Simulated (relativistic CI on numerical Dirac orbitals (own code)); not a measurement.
# Cn LXIII (Cn⁶²⁺): levels and lines

The task is the spectrum of Cn⁶²⁺: levels, purity of their labels, lifetimes and lines; runs with one setting changed show what the result hangs on.

Method: Dirac-Coulomb-Breit CI, KLI orbitals optimised for each configuration, model QED (radiative potential, 1s self-energy scaled to tabulated hydrogen-like ionisation energies). Code: relativistic CI on numerical Dirac orbitals (own code) version 2.

### 1 The atom as given

* ion: Cn⁶²⁺ (Cn LXIII)
* nuclear charge: 112
* electrons: 50
* isotope: A = 285
* first configuration typed: [Kr] 4d10 4f4

Outer shells as boxes (Hund's rule):

first configuration typed
```
[Kr] core
4d [↑↓][↑↓][↑↓][↑↓][↑↓]
4f [↑ ][↑ ][↑ ][↑ ][  ][  ][  ]
```

### 2 CI with the chosen configurations

Settings of the run:

```ini
atom Cn  Z=112  charge=62  electrons=50
nucleus A=285  rms_radius_fm=6.0716
hamiltonian dirac-coulomb  breit=on  qed=on  c_scale=1
orbitals kli  potential=per-configuration
slater_scale 1
correlation none
mixing on
configurations
  [Kr] 4d10 4f4
  [Kr] 4d10 4f3 5s
  [Ar] 3d10 4s2 4p5 4d10 4f5
  [Kr] 4d10 4f2 5s2
  [Ar] 3d10 4s 4p6 4d10 4f5
  [Kr] 4d10 4f2 5s 5p
  [Kr] 4d10 4f3 5d
  [Kr] 4d9 4f3 5s2
  [Kr] 4d10 4f2 5p2
  [Kr] 4d10 4f3 6s
end
```

From the run's result record (rounded, not every field):

```text
{
  "status": "converged",
  "levels [i, E_cm, J2, conf, term, w_term, jj, w_jj, g, tau_s]": [
    [0, 0, 8, "4s2 4p6 4d10 4f4", "3H", 0.4075, "4f5/2^4", 0.977, 0.7949, "-"],
    [1, 62579.098, 4, "4s2 4p6 4d10 4f4", "3F", 0.3943, "4f5/2^4", 0.9912, 0.8482, 15.7],
    [2, 202973.86, 0, "4s2 4p6 4d10 4f4", "3P", 0.6042, "4f5/2^4", 0.9843, "-", 0.06308],
    [3, 311670.01, 10, "4s2 4p6 4d10 4f4", "5I", 0.6348, "4f5/2^3 4f7/2", 0.9816, 0.9469, 1.001e-06],
    [4, 345870.8, 8, "4s2 4p6 4d10 4f4", "5I", 0.3712, "4f5/2^3 4f7/2", 0.9697, 0.9382, 1.306e-06],
    [5, 363182.03, 2, "4s2 4p6 4d10 4f4", "5F", 0.5605, "4f5/2^3 4f7/2", 0.9923, 0.2818, 2.036e-06],
    [6, 368226.71, 12, "4s2 4p6 4d10 4f4", "3K", 0.4369, "4f5/2^3 4f7/2", 0.9629, 0.9572, 0.0003448],
    [7, 374276.35, 14, "4s2 4p6 4d10 4f4", "3L", 0.3874, "4f5/2^3 4f7/2", 0.9806, 0.9716, 0.3816],
    [8, 378427.85, 16, "4s2 4p6 4d10 4f4", "3M", 0.3564, "4f5/2^3 4f7/2", 0.9889, 0.9829, 2.08],
    [9, 379575.73, 6, "4s2 4p6 4d10 4f4", "3G", 0.4733, "4f5/2^3 4f7/2", 0.9932, 0.9303, 3.196e-06],
    [10, 384517.08, 4, "4s2 4p6 4d10 4f4", "5G", 0.3788, "4f5/2^3 4f7/2", 0.992, 0.7838, 2.312e-06],
    [11, 393883.33, 6, "4s2 4p6 4d10 4f4", "5G", 0.3463, "4f5/2^3 4f7/2", 0.9937, 1.073, 9.93e-07],
    [12, 409428.09, 4, "4s2 4p6 4d10 4f4", "3P", 0.3017, "4f5/2^3 4f7/2", 0.9779, 1.263, 6.408e-06],
    [13, 431932.33, 10, "4s2 4p6 4d10 4f4", "3I", 0.2463, "4f5/2^3 4f7/2", 0.9792, 1.032, 1.505e-05],
    [14, 470574.5, 8, "4s2 4p6 4d10 4f4", "3F", 0.2964, "4f5/2^3 4f7/2", 0.9784, 1.093, 2.25e-05],
    [15, 502562.26, 2, "4s2 4p6 4d10 4f4", "5D", 0.5582, "4f5/2^3 4f7/2", 0.988, 1.49, 1.449e-06],
    [16, 532348.74, 12, "4s2 4p6 4d10 4f4", "3H", 0.2862, "4f5/2^3 4f7/2", 0.9705, 1.029, 0.0001857],
    [17, 534058.02, 8, "4s2 4p6 4d10 4f4", "3G", 0.238, "4f5/2^3 4f7/2", 0.9313, 1.054, 1.853e-05],
    [18, 570634.56, 10, "4s2 4p6 4d10 4f4", "3H", 0.2676, "4f5/2^3 4f7/2", 0.911, 1.069, 1.989e-05],
    [19, 571143.05, 6, "4s2 4p6 4d10 4f4", "3F", 0.2805, "4f5/2^3 4f7/2", 0.9395, 1.111, 4.565e-05],
    [20, 573505.52, 4, "4s2 4p6 4d10 4f4", "5D", 0.2829, "4f5/2^3 4f7/2", 0.9206, 1.212, 1.347e-05],
    [21, 655599.73, 12, "4s2 4p6 4d10 4f4", "5I", 0.643, "4f5/2^2 4f7/2^2", 0.9765, 1.021, 5.591e-07],
    [22, 688262.41, 14, "4s2 4p6 4d10 4f4", "5I", 0.4458, "4f5/2^2 4f7/2^2", 0.9657, 1.04, 1.058e-06],
    [23, 700610.84, 16, "4s2 4p6 4d10 4f4", "3M", 0.3915, "4f5/2^2 4f7/2^2", 0.9777, 1.049, 1.161e-06],
    [24, 710873.82, 8, "4s2 4p6 4d10 4f4", "3H", 0.248, "4f5/2^2 4f7/2^2", 0.9814, 0.9914, 5.699e-07],
    [25, 711569.72, 10, "4s2 4p6 4d10 4f4", "5I", 0.2185, "4f5/2^2 4f7/2^2", 0.9668, 1.077, 7.404e-07],
    [26, 721404.02, 4, "4s2 4p6 4d10 4f4", "5F", 0.6063, "4f5/2^2 4f7/2^2", 0.9896, 0.979, 6.991e-07],
    [27, 726098.74, 6, "4s2 4p6 4d10 4f4", "3G", 0.4256, "4f5/2^2 4f7/2^2", 0.9925, 0.9607, 7.475e-07],
    [28, 738149.25, 2, "4s2 4p6 4d10 4f4", "3P", 0.6168, "4f5/2^2 4f7/2^2", 0.99, 0.9997, 1.049e-06],
    [29, 738524.03, 18, "4s2 4p6 4d10 4f4", "3M", 0.7374, "4f5/2^2 4f7/2^2", 0.999, 1.026, 1.652e-06],
    [30, 740964.39, 4, "4s2 4p6 4d10 4f4", "5S", 0.4333, "4f5/2^2 4f7/2^2", 0.9711, 1.325, 8.382e-07],
    [31, 745611.03, 16, "4s2 4p6 4d10 4f4", "3L", 0.5779, "4f5/2^2 4f7/2^2", 0.9888, 1.006, 3.45e-06],
    [32, 753270.05, 8, "4s2 4p6 4d10 4f4", "3F", 0.4163, "4f5/2^2 4f7/2^2", 0.9819, 1.2, 1.169e-06],
    [33, 763049.43, 0, "4s2 4p6 4d10 4f4", "3P", 0.8926, "4f5/2^2 4f7/2^2", 0.9901, "-", 2.863e-06],
    [34, 763104.72, 12, "4s2 4p6 4d10 4f4", "3I", 0.4213, "4f5/2^2 4f7/2^2", 0.9826, 1.022, 1.876e-06],
    [35, 764873.9, 10, "4s2 4p6 4d10 4f4", "3H", 0.349, "4f5/2^2 4f7/2^2", 0.9689, 1.024, 1.563e-06],
    [36, 767992.13, 4, "4s2 4p6 4d10 4f4", "3F", 0.3772, "4f5/2^2 4f7/2^2", 0.9881, 0.7152, 7.621e-07],
    [37, 769413.52, 8, "4s2 4p6 4d10 4f4", "5G", 0.4021, "4f5/2^2 4f7/2^2", 0.939, 1.09, 7.379e-07],
    [38, 775288.71, 14, "4s2 4p6 4d10 4f4", "3I", 0.3439, "4f5/2^2 4f7/2^2", 0.9808, 1.027, 2.54e-06],
    [39, 776688.68, 6, "4s2 4p6 4d10 4f4", "3D", 0.3598, "4f5/2^2 4f7/2^2", 0.9673, 1.154, 1.616e-06],
    [40, 785316.91, 12, "4s2 4p6 4d10 4f4", "1I", 0.3386, "4f5/2^2 4f7/2^2", 0.9624, 1.054, 2.404e-06],
    [41, 796300.07, 20, "4s2 4p6 4d10 4f4", "1N", 0.6005, "4f5/2^2 4f7/2^2", 0.9854, 1.029, 0.0007078],
    [42, 814793.51, 8, "4s2 4p6 4d10 4f4", "3H", 0.3966, "4f5/2^2 4f7/2^2", 0.9922, 1.088, 1.254e-06],
    [43, 819532.99, 10, "4s2 4p6 4d10 4f4", "3H", 0.3033, "4f5/2^2 4f7/2^2", 0.9436, 1.052, 1.988e-06],
    [44, 825186.18, 12, "4s2 4p6 4d10 4f4", "3K", 0.4134, "4f5/2^2 4f7/2^2", 0.9739, 1.061, 1.428e-06],
    "... 155 more rows left out ..."
  ],
  "lines, the strongest and those to the lowest levels [upper, lower, type, S_au, A_per_s, branching]": [
    [1, 0, "E2", 0.002964, 0.06371, 1],
    [2, 1, "E2", 0.002595, 15.85, 1],
    [3, 0, "M1", 13.46, 9.993e+05, 1],
    [4, 0, "M1", 6.169, 7.65e+05, 0.9993],
    [5, 1, "M1", 2.011, 4.91e+05, 0.9999],
    [6, 0, "E2", 0.001065, 62.09, 0.02141],
    [9, 0, "M1", 1.379, 2.906e+05, 0.9287],
    [9, 1, "M1", 0.1748, 2.146e+04, 0.06858],
    [10, 1, "M1", 2.402, 4.323e+05, 0.9994],
    [11, 0, "M1", 0.1791, 4.216e+04, 0.04187],
    [11, 1, "M1", 6.885, 9.647e+05, 0.9579],
    [12, 1, "M1", 0.6911, 1.556e+05, 0.9969],
    [13, 0, "M1", 0.3054, 6.035e+04, 0.9083],
    [14, 0, "M1", 0.1277, 3.988e+04, 0.8971],
    [15, 1, "M1", 0.05786, 4.431e+04, 0.0642],
    [15, 2, "M1", 2.662, 6.436e+05, 0.9326],
    [17, 0, "M1", 0.04325, 1.974e+04, 0.3659],
    [18, 0, "M1", 0.07657, 3.489e+04, 0.6939],
    [19, 0, "M1", 0.006192, 4445, 0.2029],
    [19, 1, "M1", 0.001269, 643.4, 0.02937],
    [20, 1, "M1", 0.08303, 5.974e+04, 0.8045],
    [125, 8, "E1", 7.028e-07, 1.723e+07, 0.3862],
    [126, 49, "E1", 8.36e-07, 1.814e+07, 0.3394],
    [128, 14, "E1", 5.92e-07, 3.391e+07, 0.3889],
    [137, 14, "E1", 1.033e-06, 3.879e+07, 0.4329],
    [140, 19, "E1", 6.311e-07, 3.81e+07, 0.2004],
    [148, 49, "E1", 7.607e-07, 1.958e+07, 0.3054],
    [149, 6, "E1", 5.727e-07, 2.561e+07, 0.2943],
    [156, 43, "E1", 5.99e-07, 2.674e+07, 0.2306],
    [161, 54, "E1", 5.984e-07, 2.115e+07, 0.2067],
    [162, 41, "E1", 8.241e-07, 1.782e+07, 0.2732],
    [164, 49, "E1", 1.332e-06, 3.149e+07, 0.3666],
    [164, 84, "E1", 1.17e-06, 2.302e+07, 0.268],
    [171, 42, "E1", 5.532e-07, 2.134e+07, 0.181],
    [178, 31, "E1", 6.452e-07, 2.072e+07, 0.2486],
    [178, 84, "E1", 9.643e-07, 2.467e+07, 0.296]
  ],
  "n_levels_all": 2929,
  "total_energy [Ha]": -44260.638207,
  "configurations [conf, odd, states, E_av_cm, breit_Ha, qed_Ha, corr_Ha]": [
    ["4s2 4p6 4d10 4f4", 0, 1001, 916553, 77.6, 56.78, "-"],
    ["4s2 4p6 4d10 4f3 5s", 1, 728, 6.54909e+06, 77.69, 56.9, "-"],
    ["4s2 4p5 4d10 4f5", 0, 12012, 1.09401e+07, 77.28, 56.71, "-"],
    ["4s2 4p6 4d10 4f2 5s2", 0, 91, 1.23417e+07, 77.8, 57.02, "-"],
    ["4s 4p6 4d10 4f5", 1, 4004, 1.74094e+07, 77.29, 56.5, "-"],
    ["4s2 4p6 4d10 4f2 5s 5p", 1, 1092, 1.50679e+07, 77.8, 56.94, "-"],
    ["4s2 4p6 4d10 4f3 5d", 1, 3640, 1.1895e+07, 77.61, 56.79, "-"],
    ["4s2 4p6 4d9 4f3 5s2", 1, 3640, 1.6357e+07, 77.67, 57.01, "-"],
    ["4s2 4p6 4d10 4f2 5p2", 0, 1365, 1.78796e+07, 77.8, 56.85, "-"],
    ["4s2 4p6 4d10 4f3 6s", 1, 728, 1.62271e+07, 77.61, 56.84, "-"]
  ],
  "radial 4s2 4p6 4d10 4f4 [Ha, bohr]": {"<r^-3>(4f)": 220.98, "<r^1>(4f)": 0.22522, "<r^2>(4f)": 0.057392, "<r^4>(4f)": 0.0051373, "<r^6>(4f)": 0.00066252, "F2(4f,4f)": 2.1661, "F4(4f,4f)": 1.4247, "F6(4f,4f)": 1.0462, "zeta(4f)": 0.4649},
  "radial 4s2 4p6 4d10 4f3 5s [Ha, bohr]": {"<r^-3>(4f)": 223.19, "<r^1>(4f)": 0.2243, "<r^2>(4f)": 0.056913, "<r^4>(4f)": 0.0050507, "<r^6>(4f)": 0.00064627, "F2(4f,4f)": 2.1764, "F4(4f,4f)": 1.4318, "F6(4f,4f)": 1.0516, "zeta(4f)": 0.47018, "<r^1>(5s)": 0.38851, "<r^2>(5s)": 0.16912, "<r^4>(5s)": 0.038529, "G3(4f,5s)": 0.30008},
  "ionisation_energy [eV]": 4046.28
}
```

Wall time 2.5 s (1 thread, shared host).

The same levels in spectroscopic notation (° marks odd parity):

```tsv
level	energy (cm⁻¹)	LS purity (%)	jj purity (%)	radiative lifetime (s)
4f4 [4f5/2^4] J=4	0.0	41	98	-
4f4 [4f5/2^4] J=2	62579	39	99	16
4f4 [4f5/2^4] J=0	202974	60	98	0.063
4f4 [4f5/2^3 4f7/2] J=5	311670	63	98	1e-06
4f4 [4f5/2^3 4f7/2] J=4	345871	37	97	1.3e-06
4f4 [4f5/2^3 4f7/2] J=1	363182	56	99	2e-06
4f4 [4f5/2^3 4f7/2] J=6	368227	44	96	0.00034
4f4 [4f5/2^3 4f7/2] J=7	374276	39	98	0.38
4f4 [4f5/2^3 4f7/2] J=8	378428	36	99	2.1
4f4 [4f5/2^3 4f7/2] J=3	379576	47	99	3.2e-06
4f4 [4f5/2^3 4f7/2] J=2	384517	38	99	2.3e-06
4f4 [4f5/2^3 4f7/2] J=3 (ii)	393883	35	99	9.9e-07
4f4 [4f5/2^3 4f7/2] J=2 (ii)	409428	30	98	6.4e-06
4f4 [4f5/2^3 4f7/2] J=5 (ii)	431932	25	98	1.5e-05
```

Where the configurations lie:

```tsv
configuration	levels among the lowest 60	parity	lowest (cm⁻¹)	highest (cm⁻¹)
4f4	60	even	0.0	978409
```

Strongest E1 lines among the lowest 200 of 2929 levels, by gA:

```tsv
upper	lower	wavelength (nm)	A (1/s)
4f3 5s [4f5/2 4f7/2^2 5s] J=8° (ii)	4f4 [4f5/2^2 4f7/2^2] J=8 (iii)	1.715	3.15e+07
4f3 5s [4f5/2^2 4f7/2 5s] J=5° (iv)	4f4 [4f5/2^3 4f7/2] J=4 (ii)	1.699	3.88e+07
4f3 5s [4f5/2 4f7/2^2 5s] J=8° (ii)	4f4 [4f5/2 4f7/2^3] J=8 (ii)	1.823	2.3e+07
4f3 5s [4f7/2^3 5s] J=7°	4f4 [4f5/2 4f7/2^3] J=8 (ii)	1.741	2.47e+07
4f3 5s 3L°9	4f4 [4f5/2^2 4f7/2^2] J=10	1.702	1.78e+07
4f3 5s [4f7/2^3 5s] J=7°	4f4 [4f5/2^2 4f7/2^2] J=8 (ii)	1.614	2.07e+07
4f3 5s [4f5/2 4f7/2^2 5s] J=7° (ii)	4f4 [4f5/2^2 4f7/2^2] J=8 (iii)	1.738	1.96e+07
4f3 5s [4f5/2^2 4f7/2 5s] J=8°	4f4 [4f5/2^3 4f7/2] J=8	1.694	1.72e+07
4f3 5s [4f5/2 4f7/2^2 5s] J=5° (ii)	4f4 [4f5/2^3 4f7/2] J=6	1.603	2.56e+07
4f3 5s [4f5/2^2 4f7/2 5s] J=7° (ii)	4f4 [4f5/2^2 4f7/2^2] J=8 (iii)	1.840	1.81e+07
```

[end of part 1 of 2]
